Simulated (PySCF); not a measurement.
# C₄H₈O₂S: runs on many settings

Aim: see how C₄H₈O₂S (`CO/C=C/[S@](C)=O`) answers to the choice of functional, basis, grid and SCF options.

Programs: PySCF 2.14.0, with density-fitted response routines of our own. Each step states its level of theory. These are calculated values for one molecule, in the gas phase or a continuum, unless marked as measured. Atoms count from 0, in the outputs and in this text.

## 1. Starting geometry

15 atoms, charge 0, multiplicity 1; geometry from: GFN2-xTB.

Bonds of the start (Å): C0–O1 1.41, O1–C2 1.34, C2–C3 1.33, C3–S4 1.81, S4–C5 1.86, S4–O6 1.46, C0–H7 1.09, C0–H8 1.09, C0–H9 1.09, C2–H10 1.08, C3–H11 1.07, C5–H12 1.08, C5–H13 1.08, C5–H14 1.08.

## 2. Spin-spin couplings: HCTH407/IGLO-II

What the job is given:

```
{"job": {"kind": "j", "xc": "HCTH407", "basis": "IGLO-II", "scf": {"level_shift": 0.1}}, "charge": 0, "multiplicity": 1}
C      2.645557     0.409596    -0.034207
O      2.005672    -0.836363     0.131313
C      0.715599    -0.918040    -0.228941
C     -0.087999     0.015044    -0.720020
S     -1.785204    -0.446522    -1.132614
C     -2.531438     0.466641     0.302277
O     -1.906912    -1.867352    -0.808687
H      3.671821     0.271322     0.300241
H      2.163482     1.183735     0.570774
H      2.639200     0.718006    -1.084007
H      0.322541    -1.915345    -0.065111
H      0.174844     1.030210    -0.955356
H     -2.088902     0.101402     1.222073
H     -3.598326     0.269676     0.298525
H     -2.344349     1.525982     0.170519
```

Method: HCTH407/IGLO-II indirect spin-spin coupling, non-relativistic, gas phase.

The run is started by

```bash
> OMP_NUM_THREADS=1 python probes_run.py task.json out
```

One launch serves the whole session: the jobs run in the order shown.

Log:

```text
final grid: 121976 points
cycle   1  E = -705.6394407053  dE =  1.014e+00  |g| = 1.137e+00  |ddm| = 3.187e+00
cycle   2  E = -704.4197732623  dE =  1.220e+00  |g| = 2.697e+00  |ddm| = 3.638e+00
cycle   3  E = -705.8451548020  dE = -1.425e+00  |g| = 3.972e-01  |ddm| = 2.495e+00
cycle   4  E = -705.8757071558  dE = -3.055e-02  |g| = 1.634e-01  |ddm| = 4.457e-01
cycle   5  E = -705.8807676508  dE = -5.060e-03  |g| = 3.639e-02  |ddm| = 1.363e-01
cycle   6  E = -705.8810589135  dE = -2.913e-04  |g| = 1.519e-02  |ddm| = 3.786e-02
cycle   7  E = -705.8810994999  dE = -4.059e-05  |g| = 5.014e-03  |ddm| = 1.296e-02
cycle   8  E = -705.8811040680  dE = -4.568e-06  |g| = 1.746e-03  |ddm| = 3.627e-03
cycle   9  E = -705.8811046886  dE = -6.206e-07  |g| = 5.801e-04  |ddm| = 1.517e-03
cycle  10  E = -705.8811047574  dE = -6.880e-08  |g| = 1.375e-04  |ddm| = 4.654e-04
cycle  11  E = -705.8811047610  dE = -3.550e-09  |g| = 3.745e-05  |ddm| = 1.487e-04
cycle  12  E = -705.8811047612  dE = -2.224e-10  |g| = 1.719e-05  |ddm| = 3.087e-05
level shift removed, Fock matrix diagonalised once more
converged SCF energy = -705.8811047612

Indirect spin-spin couplings (Hz)
  i      j    bonds     total        FC       PSO       DSO        SD
  0 C    1 O    1     28.873    29.390    -0.407    -0.111         -
  0 C    2 C    2     -3.442    -3.040    -0.352    -0.050         -
  0 C    3 C    3      4.882     4.942    -0.090     0.030         -
  0 C    4 S    4     -0.197    -0.182    -0.004    -0.011         -
  0 C    5 C    5     -0.288    -0.281     0.017    -0.023         -
  0 C    7 H    1    121.380   120.650    -0.017     0.748         -
  0 C    8 H    1    115.723   114.930    -0.019     0.812         -
  0 C    9 H    1    116.221   115.437    -0.026     0.810         -
  0 C   10 H    3      9.374     9.469     0.521    -0.616         -
  0 C   11 H    4      0.329     0.292    -0.252     0.289         -
  1 O    2 C    1     36.613    31.737     5.014    -0.138         -
  1 O    3 C    2      8.142     6.003     2.115     0.024         -
  1 O    7 H    2    -11.904   -11.443    -0.531     0.070         -
  1 O    8 H    2     -0.766    -0.182    -0.719     0.135         -
  1 O    9 H    2     -0.736    -0.156    -0.716     0.136         -
  1 O   10 H    2    -22.630   -23.027     0.311     0.085         -
  1 O   11 H    3     -3.033    -3.301     0.189     0.078         -
  1 O   13 H    5     -0.200    -0.193    -0.145     0.138         -
  2 C    3 C    1     85.711    92.320    -6.904     0.296         -
  2 C    4 S    2      1.659     1.522     0.129     0.007         -
  2 C    5 C    3      2.538     2.484     0.066    -0.012         -
  2 C    6 O    3     -3.340    -3.596     0.287    -0.031         -
  2 C    7 H    3     10.632    10.784     0.456    -0.608         -
  2 C    8 H    3      1.692     1.890    -0.155    -0.044         -
  2 C    9 H    3      1.859     2.052    -0.156    -0.037         -
  2 C   10 H    1    161.140   160.508    -0.627     1.258         -
  2 C   11 H    2     -3.675    -2.403    -0.952    -0.320         -
  2 C   12 H    4     -0.278    -0.308    -0.176     0.205         -
  2 C   13 H    4      1.411     1.449     0.246    -0.283         -
  2 C   14 H    4      0.341     0.340     0.139    -0.139         -
  3 C    4 S    1    -27.438   -26.568    -0.929     0.059         -
  3 C    5 C    2     -1.400    -1.228    -0.219     0.047         -
  3 C    6 O    2      0.899     0.088     0.786     0.025         -
  3 C    7 H    4     -0.207    -0.107     0.243    -0.343         -
  3 C    8 H    4      0.505     0.471    -0.210     0.245         -
  3 C    9 H    4      0.513     0.487    -0.217     0.243         -
  3 C   10 H    2      1.860     3.167    -1.112    -0.194         -
  3 C   11 H    1    142.089   140.917    -0.007     1.179         -
  3 C   12 H    3      3.836     3.799    -0.214     0.251         -
  3 C   13 H    3      7.502     7.632     0.268    -0.398         -
  3 C   14 H    3      0.277     0.239    -0.162     0.201         -
  4 S    5 C    1    -23.209   -22.925    -0.328     0.044         -
  4 S    8 H    5      0.261     0.289    -0.004    -0.024         -
  4 S   10 H    3      0.892     0.791     0.078     0.024         -
  4 S   11 H    2      8.245     8.401    -0.142    -0.014         -
  4 S   12 H    2      1.193     1.236    -0.027    -0.017         -
  4 S   13 H    2      3.450     3.518    -0.057    -0.011         -
  4 S   14 H    2      3.530     3.463     0.074    -0.007         -
  5 C    6 O    2     -0.139    -0.225     0.054     0.032         -
  5 C    8 H    6      0.551     0.554    -0.049     0.045         -
  5 C    9 H    6      0.495     0.516     0.092    -0.113         -
  5 C   10 H    4     -2.214    -2.191     0.080    -0.102         -
  5 C   11 H    3      0.324     0.329    -0.025     0.020         -
  5 C   12 H    1    121.791   120.651     0.347     0.793         -
  5 C   13 H    1    114.056   112.752     0.565     0.740         -
  5 C   14 H    1    110.454   109.052     0.641     0.761         -
  6 O   11 H    3      0.901     0.336     0.209     0.356         -
  6 O   12 H    3     -0.953    -0.752    -0.208     0.007         -
  6 O   13 H    3     -0.270     0.068    -0.407     0.069         -
  6 O   14 H    3     -0.972    -1.380     0.049     0.359         -
  7 H    8 H    2    -12.660   -12.503     2.398    -2.556         -
  7 H    9 H    2    -12.701   -12.543     2.406    -2.564         -
  7 H   10 H    4     -0.506    -0.400     1.833    -1.939         -
  8 H    9 H    2    -10.941   -10.843     2.237    -2.336         -
  8 H   10 H    4     -1.101    -0.920     1.618    -1.798         -
  9 H   10 H    4     -1.108    -0.929     1.618    -1.797         -
  9 H   11 H    5     -0.162    -0.372    -1.721     1.931         -
 10 H   11 H    3      9.959    10.449     2.418    -2.908         -
 10 H   12 H    5      0.233     0.189    -0.609     0.653         -
 10 H   13 H    5     -0.481    -0.285     0.780    -0.976         -
 11 H   12 H    4     -0.249    -0.215     0.301    -0.335         -
 11 H   13 H    4     -0.313    -0.110     1.241    -1.445         -
 11 H   14 H    4      0.685     0.504    -1.076     1.257         -
 12 H   13 H    2    -12.034   -12.176     2.530    -2.388         -
 12 H   14 H    2    -12.697   -12.835     2.592    -2.454         -
 13 H   14 H    2    -13.566   -13.700     2.649    -2.515         -
```

Run time: 16 s. Hardware: 1 thread of AMD EPYC 9R45, shared host; peak memory 0.63 GiB.

Couplings of 1 Hz or more over one to four bonds, nine at most for each number, with means over like pairs (isotopes 13C, 1H, 17O, 33S):

```
   pair  bonds  J (Hz)  Fermi contact (Hz)  dihedral (°)
 C2–H10      1   161.1               160.5             –
 C3–H11      1   142.1               140.9             –
  C0–H7      1   117.8               117.0             –
 C5–H12      1   115.4               114.2             –
  C2–C3      1    85.7                92.3             –
  O1–C2      1    36.6                31.7             –
  C0–O1      1    28.9                29.4             –
  C3–S4      1   -27.4               -26.6             –
  S4–C5      1   -23.2               -22.9             –
 O1–H10      2   -22.6               -23.0             –
H12–H13      2   -12.8               -12.9             –
  H7–H8      2   -12.1               -12.0             –
 S4–H11      2     8.2                 8.4             –
  O1–C3      2     8.1                 6.0             –
  O1–H7      2    -4.5                -3.9             –
 C2–H11      2    -3.7                -2.4             –
  C0–C2      2    -3.4                -3.0             –
 S4–H12      2     2.7                 2.7             –
H10–H11      3    10.0                10.4          -178
 C0–H10      3     9.4                 9.5           180
  C0–C3      3     4.9                 4.9            -1
  C2–H7      3     4.7                 4.9             –
 C3–H12      3     3.9                 3.9             –
  C2–O6      3    -3.3                -3.6             0
 O1–H11      3    -3.0                -3.3             2
  C2–C5      3     2.5                 2.5           108
 C5–H10      4    -2.2                -2.2             –
```

Means hide unlike values in this fixed geometry: O1–H7 from -11.9 to -0.7 Hz; C2–H7 from 1.7 to 10.6 Hz; C3–H12 from 0.3 to 7.5 Hz. They hold only if the pairs exchange fast.

The spin-dipole term was not solved, so all couplings lack that part.

The response was solved for the nuclei of C, H alone, so couplings that need other nuclei can be missing.

Quadrupole couplings from the field gradients of the same density:

```
atom  isotope  eQq/h (MHz)     η
  S4      33S         30.2  0.10
  O1      17O        -10.7  0.62
  O6      17O       -9.574  0.33
```

## 3. NMR shieldings: PBE0/pcSseg-1

Same as in step 2 but for these lines:

```diff
@@ -1,2 +1,2 @@
-{"job": {"kind": "j", "xc": "HCTH407", "basis": "IGLO-II", "scf": {"level_shift": 0.1}}, "charge": 0, "multiplicity": 1}
+{"job": {"kind": "nmr", "xc": "PBE0", "basis": "pcSseg-1", "pop": true, "scf": {"guess": "random", "max_cycle": 61}}, "charge": 0, "multiplicity": 1}
 C      2.645557     0.409596    -0.034207
```

With the program's defaults for keys left out, this is: GIAO PBE0/pcSseg-1 NMR shielding, non-relativistic, gas phase.

Log:

```text
start from random orthonormal orbitals
final grid: 121976 points
cycle   1  E = -561.4878993432  dE = -3.908e+02  |g| = 3.043e+01  |ddm| = 1.760e+02
cycle   2  E = -379.5253957436  dE =  1.820e+02  |g| = 2.028e+01  |ddm| = 8.547e+01
cycle   3  E = -498.1300247932  dE = -1.186e+02  |g| = 2.060e+01  |ddm| = 8.809e+01
cycle   4  E = -664.9458255104  dE = -1.668e+02  |g| = 1.203e+01  |ddm| = 2.685e+01
cycle   5  E = -578.6163400981  dE =  8.633e+01  |g| = 1.284e+01  |ddm| = 5.128e+01
cycle   6  E = -659.9333971425  dE = -8.132e+01  |g| = 9.919e+00  |ddm| = 5.281e+01
cycle   7  E = -674.6189843657  dE = -1.469e+01  |g| = 8.090e+00  |ddm| = 1.953e+01
cycle   8  E = -701.1260399184  dE = -2.651e+01  |g| = 3.488e+00  |ddm| = 1.549e+01
cycle   9  E = -702.9461145243  dE = -1.820e+00  |g| = 3.147e+00  |ddm| = 6.434e+00
cycle  10  E = -705.0110557358  dE = -2.065e+00  |g| = 1.097e+00  |ddm| = 3.532e+00
cycle  11  E = -705.1936171743  dE = -1.826e-01  |g| = 5.304e-01  |ddm| = 1.435e+00
cycle  12  E = -705.2338971001  dE = -4.028e-02  |g| = 2.732e-01  |ddm| = 8.062e-01
cycle  13  E = -705.2486604831  dE = -1.476e-02  |g| = 3.460e-02  |ddm| = 2.627e-01
cycle  14  E = -705.2489241061  dE = -2.636e-04  |g| = 1.035e-02  |ddm| = 4.956e-02
cycle  15  E = -705.2489495882  dE = -2.548e-05  |g| = 3.651e-03  |ddm| = 1.192e-02
cycle  16  E = -705.2489525403  dE = -2.952e-06  |g| = 9.427e-04  |ddm| = 3.409e-03
cycle  17  E = -705.2489527451  dE = -2.049e-07  |g| = 2.171e-04  |ddm| = 9.281e-04
cycle  18  E = -705.2489527555  dE = -1.033e-08  |g| = 8.935e-05  |ddm| = 4.205e-04
cycle  19  E = -705.2489527570  dE = -1.555e-09  |g| = 4.271e-05  |ddm| = 1.154e-04
cycle  20  E = -705.2489527575  dE = -4.613e-10  |g| = 1.135e-05  |ddm| = 5.671e-05
converged SCF energy = -705.2489527575

GIAO shielding tensors (ppm)
atom      isotropic    diamagn.    paramagn.     s11        s22        s33       span
  0 C      129.734     247.163    -117.428    100.109    109.228    179.866     79.757
  1 O      214.727     394.284    -179.556     74.217    224.927    345.037    270.820
  2 C       26.802     253.370    -226.568    -76.664     41.052    116.019    192.682
  3 C       73.623     267.198    -193.575      0.691     80.370    139.809    139.118
  4 S      202.842    1052.507    -849.666     49.730    129.174    429.621    379.891
  5 C      134.364     254.122    -119.758    106.113    115.222    181.756     75.643
  6 O      303.746     398.037     -94.291     87.340    327.482    496.418    409.078
  7 H       27.474      27.792      -0.319     23.421     25.938     33.062      9.641
  8 H       28.185      31.339      -3.153     25.222     26.218     33.115      7.893
  9 H       28.142      29.692      -1.549     25.126     26.004     33.297      8.171
 10 H       24.527      31.801      -7.274     20.691     23.150     29.740      9.049
 11 H       26.839      35.714      -8.875     24.926     25.971     29.620      4.693
 12 H       29.471      31.948      -2.476     26.901     28.889     32.624      5.724
 13 H       29.036      28.702       0.334     26.101     26.702     34.305      8.203
 14 H       29.794      31.237      -1.443     26.492     27.970     34.920      8.427
```

Run time: 17 s. Hardware: 1 thread of AMD EPYC 9R45, shared host; peak memory 0.77 GiB.

Despite a poor start guess, the SCF converged in 20 cycles.

The references, computed at this level on geometries of the same kind, shield at (ppm): 1H TMS 31.72, 13C TMS 186.9, 17O H2O 336.1, 33S CS2 504. Their shielding less the atom's gives the shift. The references are single molecules in the gas phase, so shifts against H2O, NH3, PH3, H3PO4 or CFCl3 are not on the usual liquid scales and can be off by tens of ppm. Atoms listed in one row are averaged.

```
        atoms                                                  environment  σ (ppm)  δ (ppm)  δ scaled to CDCl3
           C2                                 alkene carbon bearing oxygen     26.8    160.1              154.4
           C3                β carbon of an enol-ether or enamine type C=C     73.6    113.3              104.3
           C0                                    methyl carbon bonded to O    129.7     57.2               53.9
           C5                                    methyl carbon bonded to S    134.4     52.6               45.0
          H10                  hydrogen on an alkene carbon bearing oxygen    24.53     7.19               6.88
          H11  hydrogen on a β carbon of an enol-ether or enamine type C=C    26.84     4.88               4.70
   H7, H8, H9                      hydrogen on a methyl carbon bonded to O    27.93     3.78               3.67
H12, H13, H14                      hydrogen on a methyl carbon bonded to S    29.43     2.28               2.26
           O1                                                 ether oxygen    214.7    121.4                  –
           O6                                                   S=O oxygen    303.7     32.3                  –
           S4                                             sulfoxide sulfur      203      301                  –
```

The scaled column applies a straight-line fit of computed shieldings to shifts measured in CDCl3, with any fitted terms for Cl, Br or S neighbours (root-mean-square error 0.16 ppm for H, 1.9 ppm for C).

Charges from the same density, by scheme (e):

```
atoms  Mulliken    IAO  Hirshfeld  ESP fit
   C0     -0.05  -0.21      -0.03    -0.03
   O1     -0.45  -0.30      -0.10    -0.36
   C2      0.26   0.07       0.03     0.39
   C3     -0.50  -0.47      -0.14    -0.50
   S4      0.65   1.13       0.34     0.32
   C5     -0.39  -0.58      -0.14    -0.41
   O6     -0.62  -0.91      -0.36    -0.43
```

Mayer bond orders: C0–O1 0.90, O1–C2 1.09, C2–C3 1.76, C3–S4 0.89, S4–C5 0.88, S4–O6 1.55.

Orbitals, density, ELF and potential are computed afterwards from the orbital file.

Frontier orbitals at PBE0/pcSseg-1, with the share of their density that lies nearest to each atom:

```csv
orbital,energy (eV),lies on
HOMO,-6.50,O6 35 %; S4 24 %; C3 11 %
LUMO,0.14,C2 29 %; C3 18 %; S4 13 %
```

ELF in a plane through or near 8 of the atoms.

Ten even steps from ' ' (0.00) to '@' (1.00):
```
                                                        
                                                        
                                                        
                                                        
                ..::              ==%%##::              
              ..##@@**          ..%%@@@@**              
              ==@@@@@@..          %%@@@@**::::..        
      ..++**====@@@@@@..  ::::    ++%%****%%@@%%..      
      ++@@@@@@++==%%++  ..==++::  ====++##@@@@@@++      
      %%@@@@@@==##==..  ::**##==  ==**::%%@@@@@@**      
      ++@@@@%%++**%%**==**@@##==..::======%%@@%%..      
        ++++::..**==####::==++....::::      ..          
              ::%%%%##++::==--  ..====::                
              --##%%====@@@@**  ==%%%%##==              
              ..--::  ::@@@@**  **%%%%##++..            
                      ..%%@@..  ==****++::              
                        ::==    ..::::..                
                                                        
                                                        
                                                        
```
The map spans 12.5 Å across and 9.0 Å up, centred on the molecule. Atoms in the plane (x, y in Å): C0 (-2.7, 0.3), O1 (-2.0, -0.8), C2 (-0.7, -0.9), C5 (2.5, 0.6), H7 (-3.7, 0.2), H8 (-2.2, 1.2), H10 (-0.3, -1.9), H13 (3.6, 0.5).

On the surface of density 0.002 e/bohr³ the electrostatic potential runs from -2.07 V near O6 to 1.31 V near H11.

## 4. NMR shieldings: KT3/pcSseg-1

Same as in step 3 but for these lines:

```diff
@@ -1,2 +1,2 @@
-{"job": {"kind": "nmr", "xc": "PBE0", "basis": "pcSseg-1", "pop": true, "scf": {"guess": "random", "max_cycle": 61}}, "charge": 0, "multiplicity": 1}
+{"job": {"kind": "nmr", "xc": "KT3", "basis": "pcSseg-1", "pop": true}, "charge": 0, "multiplicity": 1}
 C      2.645557     0.409596    -0.034207
```

Method: GIAO KT3/pcSseg-1 NMR shielding, non-relativistic, gas phase.

Log:

```text
coarse grid: 13104 points
cycle   1  E = -712.7321929151  dE =  1.102e+00  |g| = 1.127e+00  |ddm| = 3.620e+00
cycle   2  E = -710.0776724708  dE =  2.655e+00  |g| = 3.390e+00  |ddm| = 8.263e+00
cycle   3  E = -712.8838986374  dE = -2.806e+00  |g| = 6.079e-01  |ddm| = 7.951e+00
cycle   4  E = -712.9605411577  dE = -7.664e-02  |g| = 3.243e-01  |ddm| = 1.040e+00
cycle   5  E = -712.9836845853  dE = -2.314e-02  |g| = 9.359e-02  |ddm| = 3.237e-01
cycle   6  E = -712.9853479389  dE = -1.663e-03  |g| = 4.671e-02  |ddm| = 1.142e-01
cycle   7  E = -712.9858598680  dE = -5.119e-04  |g| = 1.669e-02  |ddm| = 5.510e-02
cycle   8  E = -712.9859151166  dE = -5.525e-05  |g| = 4.971e-03  |ddm| = 1.871e-02
cycle   9  E = -712.9859203450  dE = -5.228e-06  |g| = 1.433e-03  |ddm| = 6.843e-03
final grid: 121976 points
cycle  10  E = -713.0850258150  dE = -1.813e-04  |g| = 2.431e-02  |ddm| = 5.485e-02
cycle  11  E = -713.0844567360  dE =  5.691e-04  |g| = 5.833e-02  |ddm| = 7.821e-02
cycle  12  E = -713.0851015838  dE = -6.448e-04  |g| = 9.075e-03  |ddm| = 6.852e-02
cycle  13  E = -713.0851220432  dE = -2.046e-05  |g| = 2.080e-03  |ddm| = 1.179e-02
cycle  14  E = -713.0851229718  dE = -9.287e-07  |g| = 4.676e-04  |ddm| = 1.819e-03
cycle  15  E = -713.0851230229  dE = -5.107e-08  |g| = 1.036e-04  |ddm| = 4.563e-04
cycle  16  E = -713.0851230255  dE = -2.601e-09  |g| = 4.446e-05  |ddm| = 1.677e-04
cycle  17  E = -713.0851230259  dE = -3.824e-10  |g| = 2.279e-05  |ddm| = 7.642e-05
converged SCF energy = -713.0851230259

GIAO shielding tensors (ppm)
atom      isotropic    diamagn.    paramagn.     s11        s22        s33       span
  0 C      128.189     246.911    -118.722     98.702    107.712    178.152     79.450
  1 O      201.512     393.947    -192.436     66.574    213.144    324.818    258.244
  2 C       37.789     253.961    -216.172    -53.167     52.825    113.709    166.876
  3 C       79.956     266.769    -186.813     15.125     84.123    140.620    125.495
  4 S      215.298    1054.764    -839.466     64.638    138.571    442.686    378.048
  5 C      134.349     253.869    -119.520    108.080    114.893    180.074     71.994
  6 O      283.640     398.670    -115.029     71.004    313.310    466.607    395.603
  7 H       27.615      27.770      -0.155     23.837     26.125     32.883      9.046
  8 H       28.199      31.903      -3.705     25.402     26.238     32.957      7.555
  9 H       28.156      29.912      -1.757     25.268     26.048     33.151      7.883
 10 H       24.823      32.473      -7.650     21.109     23.616     29.744      8.635
 11 H       26.948      36.463      -9.515     25.165     26.164     29.515      4.350
 12 H       29.686      32.561      -2.874     27.197     29.297     32.564      5.367
 13 H       29.233      28.858       0.375     26.429     27.075     34.195      7.766
 14 H       29.775      31.664      -1.889     26.634     28.006     34.686      8.052
```

Run time: 17 s. Hardware: 1 thread of AMD EPYC 9R45, shared host; peak memory 0.69 GiB.

Key values: δ C2 146.9, C3 104.8, C0 56.5, C5 50.4, H10 6.94, H11 4.81 ppm.

[end of part 1 of 2]
